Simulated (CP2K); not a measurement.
**C2H6F2Si2 (SMILES C=C[Si](F)(F)[SiH3]) at PM3**

What is the vertical singlet–triplet gap of C2H6F2Si2 at PM3? 

Program for the calculation: CP2K 2026.2.

2 further runs of the same task are left out: 2 set aside as unsound or not needed.

## 1. The system as given

C2H6F2Si2: 12 atoms, total charge 0, spin state singlet. As SMILES, `C=C[Si](F)(F)[SiH3]`. The shape comes from a force field and isn't a relaxed structure. This is one conformer, not always the lowest.

Bond lengths: C1–C2 1.285 Å, C2–Si3 1.843 Å, Si3–F4 1.500 Å, Si3–F5 1.623 Å, Si3–Si6 2.327 Å, C1–H7 1.091 Å, C1–H8 1.138 Å, C2–H9 1.097 Å, Si6–H10 1.496 Å, Si6–H11 1.481 Å, Si6–H12 1.500 Å. Some angles: C1–C2–Si3 126.0°, C2–Si3–F4 109.2°, C2–Si3–F5 107.1°, C2–Si3–Si6 109.6°, F4–Si3–F5 109.6°, F4–Si3–Si6 111.4°, F5–Si3–Si6 109.8°, C1–C2–H9 118.0°, Si3–C2–H9 115.9°, C2–C1–H7 124.5°.

## 2. Energy and forces at PM3

molecule.xyz

```xyz
12

C     -1.053100     1.994800     0.345700
C     -0.092800     1.336400    -0.197000
Si    -0.195700    -0.378200    -0.865300
F     -1.636800    -0.771200    -0.997800
F      0.501900    -0.362000    -2.331000
Si     0.956700    -1.833500     0.538100
H     -2.079300     1.634600     0.430300
H     -0.911100     3.075500     0.674100
H      0.895800     1.810800    -0.242300
H      0.940100    -3.242800     0.036600
H      2.375200    -1.450900     0.721400
H      0.376300    -1.868700     1.921100
```

job.inp

```
&GLOBAL
  PROJECT_NAME job
  RUN_TYPE ENERGY_FORCE
  PRINT_LEVEL MEDIUM
&END GLOBAL

&FORCE_EVAL
  METHOD Quickstep
  &DFT
    &QS
      METHOD PM3
      EPS_DEFAULT 1.0E-10
      &SE
        &COULOMB
          CUTOFF [angstrom] 50
          RC_RANGE [angstrom] 0
        &END COULOMB
        &EXCHANGE
          CUTOFF [angstrom] 50
          RC_RANGE [angstrom] 0
        &END EXCHANGE
      &END SE
    &END QS
    &POISSON
      PERIODIC NONE
      POISSON_SOLVER ANALYTIC
    &END POISSON
    &SCF
      SCF_GUESS ATOMIC
      EPS_SCF 1.0E-06
      MAX_SCF 50
      &OT
        MINIMIZER DIIS
        PRECONDITIONER FULL_ALL
      &END OT
      &OUTER_SCF
        EPS_SCF 1.0E-06
        MAX_SCF 10
      &END OUTER_SCF
    &END SCF
    &PRINT
      &MOMENTS
        PERIODIC F
        REFERENCE COM
        MAX_MOMENT 1
      &END MOMENTS
      &MO_CUBES
        NLUMO 5
        NHOMO -1
        WRITE_CUBE F
      &END MO_CUBES
      &HIRSHFELD OFF
      &END HIRSHFELD
    &END PRINT
  &END DFT
  &SUBSYS
    &CELL
      ABC 12.5 14.3 12.3
      PERIODIC NONE
    &END CELL
    &TOPOLOGY
      COORD_FILE_NAME molecule.xyz
      COORD_FILE_FORMAT XYZ
      &CENTER_COORDINATES
      &END CENTER_COORDINATES
    &END TOPOLOGY
  &END SUBSYS
  &PRINT
    &FORCES ON
    &END FORCES
  &END PRINT
&END FORCE_EVAL
```

On the command line:

```
OMP_NUM_THREADS=1 cp2k.psmp -i job.inp -o job.out
```

What it wrote:

```text
CP2K| version string:                                       CP2K version 2026.2
 CP2K| Input file name                                                   job.inp

 GLOBAL| Basis set file name                                           BASIS_SET
 GLOBAL| Potential file name                                           POTENTIAL
 GLOBAL| Coordinate file name                                       molecule.xyz
 GLOBAL| Method name                                                        CP2K
 GLOBAL| Project name                                                        job
 GLOBAL| Run type                                                   ENERGY_FORCE
 GLOBAL| FFT library                                                       FFTW3
 GLOBAL| Diagonalization library                                       ScaLAPACK
 GLOBAL| Global print level                                               MEDIUM
 GLOBAL| Total number of message passing processes                             1
 GLOBAL| Number of threads for this process                                    1
 GLOBAL| CPU model name                                                  UNKNOWN

 CELL| Volume [angstrom^3]:                                          2198.625000
 CELL| Vector a [angstrom]:      12.500     0.000     0.000   |a| =    12.500000
 CELL| Vector b [angstrom]:       0.000    14.300     0.000   |b| =    14.300000
 CELL| Vector c [angstrom]:       0.000     0.000    12.300   |c| =    12.300000
 CELL| Angle (b,c), alpha [degree]:                                    90.000000
 CELL| Angle (a,c), beta  [degree]:                                    90.000000
 CELL| Angle (a,b), gamma [degree]:                                    90.000000
 CELL| Numerically orthorhombic:                                             YES
 CELL| Periodicity                                                          NONE

 GENERATE|  Preliminary Number of Bonds generated:                             0
 GENERATE|  Achieved consistency in connectivity generation.

                                   2008 - 2015

 SEMIEMPIRICAL|                             Coulomb Integral cutoff/taper values
 SEMIEMPIRICAL| Cutoff [a.u.]                                             94.486
 SEMIEMPIRICAL| Taper  [a.u.]                                             94.486
 SEMIEMPIRICAL| Range  [a.u.]                                              0.000

 SEMIEMPIRICAL|                            Exchange Integral cutoff/taper values
 SEMIEMPIRICAL| Cutoff [a.u.]                                             94.486
 SEMIEMPIRICAL| Taper  [a.u.]                                             94.486
 SEMIEMPIRICAL| Range  [a.u.]                                              0.000

 ATOMIC KIND INFORMATION

  1. Atomic kind: C                                     Number of atoms:       2

     Orbital Basis Set                                             Carbon_STO-6G

       Number of orbital shell sets:                                           2
       Number of orbital shells:                                               2
       Number of primitive Cartesian functions:                               12
       Number of Cartesian basis functions:                                    4
       Number of spherical basis functions:                                    4
       Norm type:                                                              2

     AE Potential information for                                         Carbon
       Gaussian exponent of the core charge distribution:               3.373250
       Electronic configuration (s p d ...):                       2   2   0   0

  2. Atomic kind: Si                                    Number of atoms:       2

     Orbital Basis Set                                            Silicon_STO-6G

       Number of orbital shell sets:                                           2
       Number of orbital shells:                                               2
       Number of primitive Cartesian functions:                               12
       Number of Cartesian basis functions:                                    4
       Number of spherical basis functions:                                    4
       Norm type:                                                              2

     AE Potential information for                                        Silicon
       Gaussian exponent of the core charge distribution:               1.623245
       Electronic configuration (s p d ...):                       2   2   0   0

  3. Atomic kind: F                                     Number of atoms:       2

     Orbital Basis Set                                           Fluorine_STO-6G

       Number of orbital shell sets:                                           2
       Number of orbital shells:                                               2
       Number of primitive Cartesian functions:                               12
       Number of Cartesian basis functions:                                    4
       Number of spherical basis functions:                                    4
       Norm type:                                                              2

     AE Potential information for                                       Fluorine
       Gaussian exponent of the core charge distribution:               3.858025
       Electronic configuration (s p d ...):                       2   5   0   0

  4. Atomic kind: H                                     Number of atoms:       6

     Orbital Basis Set                                           Hydrogen_STO-6G

       Number of orbital shell sets:                                           1
       Number of orbital shells:                                               1
       Number of primitive Cartesian functions:                                6
       Number of Cartesian basis functions:                                    1
       Number of spherical basis functions:                                    1
       Norm type:                                                              2

     AE Potential information for                                       Hydrogen
       Gaussian exponent of the core charge distribution:              12.500000
       Electronic configuration (s p d ...):                       1   0   0   0

 MOLECULE KIND INFORMATION

 All atoms are their own molecule, skipping detailed information

 TOTAL NUMBERS AND MAXIMUM NUMBERS

  Total number of            - Atomic kinds:                                   4
                             - Atoms:                                         12
                             - Shell sets:                                    18
                             - Shells:                                        18
                             - Primitive Cartesian functions:                108
                             - Cartesian basis functions:                     30
                             - Spherical basis functions:                     30

  Maximum angular momentum of the orbital basis functions:                     1

 MODULE QUICKSTEP: ATOMIC COORDINATES IN ANGSTROM

   Atom Kind Element         X             Y             Z       Z(eff)     Mass
      1    1 C     6      5.048950      9.228450      6.700650   4.0000  12.0107
      2    1 C     6      6.009250      8.570050      6.157950   4.0000  12.0107
      3    2 Si   14      5.906350      6.855450      5.489650   4.0000  28.0855
[... 8 lines of this table left out ...]
     12    4 H     1      6.478350      5.364950      8.276050   1.0000   1.0079

 SCF PARAMETERS         Density guess:                                    ATOMIC
                        --------------------------------------------------------
                        max_scf:                                              50
                        max_scf_history:                                       0
                        max_diis:                                              4
                        --------------------------------------------------------
                        eps_scf:                                        1.00E-06
                        eps_scf_history:                                0.00E+00
                        eps_diis:                                       0.00E+00
                        eps_eigval:                                     1.00E-05
                        --------------------------------------------------------
                        level_shift [a.u.]:                             0.000000
                        --------------------------------------------------------
                        Outer loop SCF in use
                        No variables optimised in outer loop
                        eps_scf                                         1.00E-06
                        max_scf                                               10
                        No outer loop optimization
                        step_size                                       5.00E-01

 PW_GRID| Information for grid number                                          1
 PW_GRID| Cutoff [a.u.]                                                      1.0
 PW_GRID| spherical cutoff:                                                   NO
 PW_GRID|   Bounds   1             -6       5                Points:          12
 PW_GRID|   Bounds   2             -7       7                Points:          15
 PW_GRID|   Bounds   3             -6       5                Points:          12
 PW_GRID| Volume element (a.u.^3)   6.869         Volume (a.u.^3)     14837.0571
 PW_GRID| Grid span                                                    FULLSPACE

 POISSON| Solver                                                        ANALYTIC
 POISSON| Periodicity                                                       NONE

 Extrapolation method: initial_guess

 Number of electrons:                                                         36
 Number of occupied orbitals:                                                 18
 Number of molecular orbitals:                                                18

 Number of orbital functions:                                                 30
 Number of independent orbital functions:                                     30

 SCF WAVEFUNCTION OPTIMIZATION

  ----------------------------------- OT ---------------------------------------
  Minimizer      : DIIS                : direct inversion
                                         in the iterative subspace
                                         using   7 DIIS vectors
                                         safer DIIS on
  Preconditioner : FULL_ALL            : diagonalization, state selective
  Precond_solver : DEFAULT
  stepsize       :    0.15000000                  energy_gap     :    0.08000000
  eps_taylor     :   0.10000E-15                  max_taylor     :             4
  ----------------------------------- OT ---------------------------------------

  Step     Update method      Time    Convergence         Total energy    Change
  ------------------------------------------------------------------------------
     1 OT DIIS     0.15E+00    0.0     0.30035379       -44.3955706047 -4.44E+01
     2 OT DIIS     0.15E+00    0.0     0.24010421       -46.7024255836 -2.31E+00
     3 OT DIIS     0.15E+00    0.0     0.20119621       -47.7923868091 -1.09E+00
[... 46 lines of this table left out ...]
    50 OT DIIS     0.15E+00    0.0     0.00063321       -49.8844636434 -9.43E-05

  Leaving inner SCF loop after reaching    50 steps.

  Core-core repulsion energy [eV]:                           2544.78683636431242
  Core Hamiltonian energy [eV]:                             -2247.80182774481000
  Two-electron integral energy [eV]:                        -3308.82059459514494
  Electronic energy [eV]:                                   -3902.21212504238292

  Total energy [eV]:                                        -1357.42528867807027

  Atomic reference energy [eV]:                              1350.92641215369190
  Heat of formation [kcal/mol]:                              -149.86766481801976

  outer SCF iter =    1 RMS gradient =   0.63E-03 energy =        -49.8844636434

  ----------------------------------- OT ---------------------------------------
  Minimizer      : DIIS                : direct inversion
                                         in the iterative subspace
                                         using   7 DIIS vectors
                                         safer DIIS on
  Preconditioner : FULL_ALL            : diagonalization, state selective
  Precond_solver : DEFAULT
  stepsize       :    0.15000000                  energy_gap     :    0.08000000
  eps_taylor     :   0.10000E-15                  max_taylor     :             4
  ----------------------------------- OT ---------------------------------------

  Step     Update method      Time    Convergence         Total energy    Change
  ------------------------------------------------------------------------------
     1 OT DIIS     0.15E+00    0.0     0.00729433       -49.8845364213 -7.28E-05
     2 OT DIIS     0.15E+00    0.0     0.00426727       -49.8879425210 -3.41E-03
     3 OT DIIS     0.15E+00    0.0     0.00080922       -49.8897647542 -1.82E-03
[... 5 lines of this table left out ...]
     9 OT DIIS     0.15E+00    0.0     0.00000077       -49.8898466863 -2.82E-10

  *** SCF run converged in     9 steps ***

  Core-core repulsion energy [eV]:                           2544.78683636431242
  Core Hamiltonian energy [eV]:                             -2246.00844299753817
  Two-electron integral energy [eV]:                        -3312.70032418393839
  Electronic energy [eV]:                                   -3902.35860508950782

  Total energy [eV]:                                        -1357.57176872519517

  Atomic reference energy [eV]:                              1350.92641215369190
  Heat of formation [kcal/mol]:                              -153.24557521878916

  outer SCF iter =    2 RMS gradient =   0.77E-06 energy =        -49.8898466863
  outer SCF loop converged in   2 iterations or   59 steps

 POPULATION ANALYSIS

  # Atom   Element   Kind        Atomic population                    Net charge
       1      C         1                 4.090438                     -0.090438
       2      C         1                 4.355943                     -0.355943
       3      Si        2                 3.163434                      0.836566
[... 8 lines of this table left out ...]
      12      H         4                 1.114694                     -0.114694
 # Total charge                          36.000000                     -0.000000

 SE_DIPOLE| Dipole type                                             non-periodic
 SE_DIPOLE| Moment [a.u.]           0.04283315      -0.22179069      -0.40541197
 SE_DIPOLE| Moment [Debye]          0.10887100      -0.56373565      -1.03045434
 SE_DIPOLE| Derivative [a.u.]       0.00000000       0.00000000       0.00000000

 *** WARNING in qs_scf_post_se.F:140 :: Printing of MO cube files not ***
 *** implemented for Semi-Empirical method.                           ***

 ENERGY| Total FORCE_EVAL ( QS ) energy [hartree]            -49.889846686355497

 FORCES| Atomic forces [hartree/bohr]
 FORCES|   Atom     x               y               z               |f|
 FORCES|      1 -4.29081201E-02  5.62001740E-02  2.28173575E-02   7.42980358E-02
 FORCES|      2  4.99832167E-02 -2.81463672E-02 -1.81138820E-02   6.01552380E-02
 FORCES|      3  6.48481287E-02  3.83848273E-02 -1.53271578E-02   7.68999124E-02
[... 9 lines of this table left out ...]
 FORCES| Sum     3.19189120E-16 -7.21644966E-16  5.55111512E-17
 FORCES| Total atomic force                                       7.91033905E-16

 MEMORY| Estimated peak process memory [MiB]                                 139

 -------------------------------------------------------------------------------
 ----                             MULTIGRID INFO                            ----
 -------------------------------------------------------------------------------
 total grid count     :          1806              cutoff [a.u.]            1.00

 -------------------------------------------------------------------------------
 -                                                                             -
 -                                T I M I N G                                  -
 -                                                                             -
 -------------------------------------------------------------------------------
 SUBROUTINE                       CALLS  ASD         SELF TIME        TOTAL TIME
                                MAXIMUM       AVERAGE  MAXIMUM  AVERAGE  MAXIMUM
 CP2K                                 1  1.0    0.003    0.003    0.530    0.530
 qs_forces                            1  2.0    0.000    0.000    0.522    0.522
 qs_energies                          1  3.0    0.000    0.000    0.519    0.519
 scf_env_do_scf                       1  4.0    0.000    0.000    0.516    0.516
 scf_env_do_scf_inner_loop           59  5.0    0.004    0.004    0.505    0.505
 qs_scf_new_mos                      59  6.0    0.000    0.000    0.457    0.457
 qs_scf_loop_do_ot                   59  7.0    0.000    0.000    0.457    0.457
 ot_scf_mini                         59  8.0    0.001    0.001    0.437    0.437
 dbcsr_multiply_generic            1355 11.3    0.023    0.023    0.391    0.391
 ot_mini                             59  9.0    0.000    0.000    0.300    0.300
 qs_ot_get_derivative                59 10.0    0.000    0.000    0.233    0.233
 make_m2s                          2710 12.3    0.011    0.011    0.162    0.162
 qs_ot_get_derivative_diag           49 11.0    0.001    0.001    0.143    0.143
 multiply_cannon                   1355 12.3    0.066    0.066    0.110    0.110
 qs_ot_get_p                         61  8.9    0.000    0.000    0.102    0.102
 -------------------------------------------------------------------------------

 -------------------------------------------------------------------------------
```

Wall time 0.76 s (1 thread of Arm Neoverse V1, shared host).

[end of part 1 of 2]
